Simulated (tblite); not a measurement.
**One shape, several levels: singlet B2HClOF+**

Wanted: a comparison of 3 runs (IPEA1-xTB, GFN2-xTB, GFN1-xTB) of singlet B2HClOF+. 

The calculation is run with tblite 0.8.0.

31 further runs of the same task are left out: 31 set aside as unsound or not needed.

## 1. The structure to begin with

The species is B2HClOF+ (6 atoms), meant as a singlet with charge +1. As SMILES of the parent species, `[BH]OB(F)Cl`. The shape is that of a GFN2-xTB optimisation. This is one conformer, not always the lowest. That shape belongs to the parent species and isn't relaxed for this state.

Bond lengths: B1–O2 1.275 Å, O2–B3 1.312 Å, B3–F4 1.345 Å, B3–Cl5 1.747 Å, B1–H6 1.164 Å. Angles: B1–O2–B3 176.3°, O2–B3–F4 119.1°, O2–B3–Cl5 122.1°, F4–B3–Cl5 118.7°, O2–B1–H6 127.5°.

## 2. Energy and forces at IPEA1-xTB (run 1)

Contents of run.py:

```python
import json
import numpy as np
from ase import Atoms
from ase.units import Bohr
from tblite.ase import TBLite
from ase.units import Debye

molecule = Atoms(["B", "O", "B", "F", "Cl", "H"], positions=Bohr * np.array([
    [-1.569966, 0.935112, 2.532006],
    [-0.454441, 0.104521, 0.564669],
    [0.550798, -0.799203, -1.514030],
    [1.326191, -3.218544, -1.562955],
    [0.812393, 1.004125, -4.266491],
    [-0.664976, 1.973970, 4.246800],
]))
start = molecule.get_positions()

molecule.calc = TBLite(
    method="IPEA1-xTB",
    charge=1,
    multiplicity=1,
    accuracy=0.1,
    spin_polarization=1.0,
)
print(f"Energy: {molecule.get_potential_energy():.6f} eV")
print(f"Dipole: {np.linalg.norm(molecule.get_dipole_moment()) / Debye:.4f} D")
print("Charges:", np.round(molecule.get_charges(), 4))
print("Forces (eV/angstrom):")
for a, F in zip(molecule, molecule.get_forces()):
    print(f"{a.symbol:<2} {F[0]:11.6f} {F[1]:11.6f} {F[2]:11.6f}")
json.dump(dict(energy=molecule.get_potential_energy(), forces=molecule.get_forces().tolist(), dipole=molecule.get_dipole_moment().tolist(), charges=molecule.get_charges().tolist(),
               symbols=molecule.get_chemical_symbols(), start=start.tolist(), final=molecule.positions.tolist()), open("results.json", "w"))
```

Command:

```sh
$ python run.py
```

What it wrote:

```text
------------------------------------------------------------
  cycle        total energy    energy error   density error
------------------------------------------------------------
      1     -17.56665669235  -1.7708945E+01   3.6322947E-01
      2     -17.74440386588  -1.7774717E-01   2.4196414E-01
      3     -17.80038245451  -5.5978589E-02   1.3415551E-01
      4     -17.82512153326  -2.4739079E-02   2.4746699E-02
      5     -17.82809590705  -2.9743738E-03   7.3488262E-03
      6     -17.82847498713  -3.7908008E-04   1.0663273E-03
      7     -17.82847767252  -2.6853848E-06   4.6197477E-04
      8     -17.82847789588  -2.2336330E-07   2.3565698E-04
      9     -17.82847795394  -5.8052553E-08   2.8031004E-05
     10     -17.82847795822  -4.2839297E-09   3.2094378E-06
     11     -17.82847795827  -5.0306426E-11   3.9544870E-07
------------------------------------------------------------

 total:                                   0.007 sec
Energy: -485.137596 eV
Dipole: 4.4706 D
Charges: [ 0.3488 -0.0033  0.2956 -0.0457  0.1501  0.2545]
Forces (eV/angstrom):
B     3.718308   -1.564284   -3.945610
O    -4.611586    2.800122    6.686650
B     2.352642   -2.185920   -6.238363
F    -0.488276    1.779149    0.106148
Cl   -0.117328   -1.358471    2.221076
H    -0.853759    0.529405    1.170100
```

Run time: 0.27 s. Hardware: 1 thread of Intel Xeon at 2.70GHz, shared host.

## 3. Energy and forces at GFN2-xTB (run 2)

Contents of xtb_job.py:

```python
import json
import numpy as np
from tblite.interface import Calculator

symbols = ["B", "O", "B", "F", "Cl", "H"]
numbers = np.array([5, 8, 5, 9, 17, 1])
positions = np.array([  # bohr
    [-1.569966, 0.935112, 2.532006],
    [-0.454441, 0.104521, 0.564669],
    [0.550798, -0.799203, -1.514030],
    [1.326191, -3.218544, -1.562955],
    [0.812393, 1.004125, -4.266491],
    [-0.664976, 1.973970, 4.246800],
])

xtb = Calculator("GFN2-xTB", numbers, positions, charge=1, uhf=0)
xtb.set("verbosity", 0)
xtb.set("accuracy", 0.1)
wfn = xtb.singlepoint()

print(f"Energy: {wfn.get('energy') * 627.5095:.8f} kcal/mol")
eps = np.atleast_2d(wfn.get("orbital-energies")) * 27.211386
occ = np.atleast_2d(wfn.get("orbital-occupations"))
filled = occ.sum(axis=0) if eps.shape[0] == 1 else occ[0]
homo = np.nonzero(filled > 0.5)[0].max()
print("  MO   occupation   energy/eV")
for i in range(max(0, homo - 4), min(eps.shape[1], homo + 5)):
    print(f"{i + 1:4d} {filled[i]:10.4f} {eps[0, i]:12.4f}")
mu = wfn.get("dipole") * 2.541746
print(f"Dipole moment: {np.linalg.norm(mu):.4f} D, components " + " ".join(f"{c:.4f}" for c in mu))
q = wfn.get("charges")
g = wfn.get("gradient")
print("atom     charge      dE/dx        dE/dy        dE/dz   (Eh/bohr)")
for i, s in enumerate(symbols):
    print(f"{s:<2}{i + 1:<3} {q[i]:9.4f} {g[i, 0]:12.7f} {g[i, 1]:12.7f} {g[i, 2]:12.7f}")
print(f"gradient norm {np.linalg.norm(g):.6f} Eh/bohr")
out = {k: np.asarray(wfn.get(k)).tolist() for k in ("energy", "gradient", "charges", "dipole", "orbital-energies", "orbital-occupations")}
out.update(symbols=symbols, positions=(positions * 0.529177210903).tolist())
json.dump(out, open("results.json", "w"))
```

Command:

```sh
$ python xtb_job.py
```

What it wrote:

```text
Energy: -10013.65622328 kcal/mol
  MO   occupation   energy/eV
   9     2.0000     -20.0751
  10     2.0000     -19.9570
  11     2.0000     -18.8693
  12     2.0000     -17.8879
  13     2.0000     -17.4845
  14     0.0000     -16.1530
  15     0.0000     -14.6020
  16     0.0000     -11.8352
  17     0.0000      -7.1583
Dipole moment: 3.7212 D, components -2.2676 2.3037 1.8434
atom     charge      dE/dx        dE/dy        dE/dz   (Eh/bohr)
B 1      0.4487   -0.0735959    0.0217392    0.0639805
O 2     -0.0426    0.0668287   -0.0357440   -0.0945820
B 3      0.5247   -0.0241793    0.0337217    0.0602386
F 4     -0.1603    0.0086061   -0.0255275   -0.0064575
Cl5      0.0520    0.0010799    0.0066824   -0.0151174
H 6      0.1775    0.0212606   -0.0008719   -0.0080622
gradient norm 0.177713 Eh/bohr
```

Run time: 0.23 s. Hardware: 1 thread of Intel Xeon at 2.70GHz, shared host.

## 4. Energy and forces at GFN1-xTB (run 3)

Contents of xtb_job.py:

```python
import json
import numpy as np
from tblite.interface import Calculator

symbols = ["B", "O", "B", "F", "Cl", "H"]
numbers = np.array([5, 8, 5, 9, 17, 1])
positions = np.array([  # bohr
    [-1.569966, 0.935112, 2.532006],
    [-0.454441, 0.104521, 0.564669],
    [0.550798, -0.799203, -1.514030],
    [1.326191, -3.218544, -1.562955],
    [0.812393, 1.004125, -4.266491],
    [-0.664976, 1.973970, 4.246800],
])

calc = Calculator("GFN1-xTB", numbers, positions, charge=1, uhf=0)
calc.set("accuracy", 0.1)
sp = calc.singlepoint()

print(f"Energy: {sp.get('energy') * 627.5095:.8f} kcal/mol")
eps = np.atleast_2d(sp.get("orbital-energies")) * 27.211386
occ = np.atleast_2d(sp.get("orbital-occupations"))
filled = occ.sum(axis=0) if eps.shape[0] == 1 else occ[0]
homo = np.nonzero(filled > 0.5)[0].max()
print(f"HOMO {eps[0, homo]:.4f} eV")
if homo + 1 < eps.shape[1]:
    print(f"LUMO {eps[0, homo + 1]:.4f} eV, gap {eps[0, homo + 1] - eps[0, homo]:.4f} eV")
mu = sp.get("dipole") * 2.541746
print(f"dipole: {np.linalg.norm(mu):.4f} D, components " + " ".join(f"{c:.4f}" for c in mu))
q = sp.get("charges")
g = sp.get("gradient")
print("atom     charge      dE/dx        dE/dy        dE/dz   (Eh/bohr)")
for i, s in enumerate(symbols):
    print(f"{s:<2}{i + 1:<3} {q[i]:9.4f} {g[i, 0]:12.7f} {g[i, 1]:12.7f} {g[i, 2]:12.7f}")
print(f"gradient norm {np.linalg.norm(g):.6f} Eh/bohr")
out = {k: np.asarray(sp.get(k)).tolist() for k in ("energy", "gradient", "charges", "dipole", "orbital-energies", "orbital-occupations")}
out.update(symbols=symbols, positions=(positions * 0.529177210903).tolist())
json.dump(out, open("results.json", "w"))
```

Command:

```sh
$ python xtb_job.py
```

What it wrote:

```text
------------------------------------------------------------
  cycle        total energy    energy error   density error
------------------------------------------------------------
      1     -16.70997546638  -1.6817451E+01   6.6906545E-01
      2     -17.04064652808  -3.3067106E-01   3.1142704E-01
      3     -17.04438536938  -3.7388413E-03   1.6393417E-01
      4     -17.04397181160   4.1355778E-04   2.4965612E-02
      5     -17.04448045749  -5.0864590E-04   1.0408601E-02
      6     -17.04464345691  -1.6299942E-04   2.5050111E-03
      7     -17.04464272516   7.3174988E-07   2.6446439E-03
      8     -17.04465322842  -1.0503260E-05   2.6659855E-04
      9     -17.04465334096  -1.1253808E-07   8.4529465E-06
     10     -17.04465334103  -7.2219564E-11   2.6891000E-06
     11     -17.04465334104  -9.2548191E-12   9.1891620E-08
------------------------------------------------------------

 total:                                   0.006 sec
Energy: -10695.68189571 kcal/mol
HOMO -17.6318 eV
LUMO -16.3629 eV, gap 1.2688 eV
dipole: 5.2067 D, components -2.9028 2.7761 3.3131
atom     charge      dE/dx        dE/dy        dE/dz   (Eh/bohr)
B 1      0.6729   -0.0568103    0.0114464    0.0351803
O 2     -0.3106    0.0611306   -0.0347216   -0.0922517
B 3      0.6719   -0.0322816    0.0316304    0.0898374
F 4     -0.2424    0.0062646   -0.0169194   -0.0075988
Cl5      0.0726    0.0006868    0.0094544   -0.0181258
H 6      0.1357    0.0210099   -0.0008902   -0.0070414
gradient norm 0.171627 Eh/bohr
```

It took 0.31 s on 1 thread of Intel Xeon at 2.70GHz, shared host.

## 5. All runs side by side

```
run      level  spin polarization  energy (Eh)  largest force (eV/Å)  wall time
  1  IPEA1-xTB                  1   -17.828478                 8.592     0.27 s
  2   GFN2-xTB                  –   -15.957776                 6.232     0.23 s
  3   GFN1-xTB                  –   -17.044653                 5.964     0.31 s
```

## 6. What came out

| quantity | value |
| --- | --- |
| run 3: total energy | -17.04465 Eh |
| run 3: HOMO energy | -17.63 eV |
| run 3: LUMO energy | -16.36 eV |
| run 3: HOMO–LUMO gap | 1.27 eV |
| run 3: largest force on an atom | 5.964 eV/Å |

**Reading.** Force-field and semi-empirical energies have zeros of their own, so their totals don't compare. All runs together took 0.81 s, the longest 0.31 s.
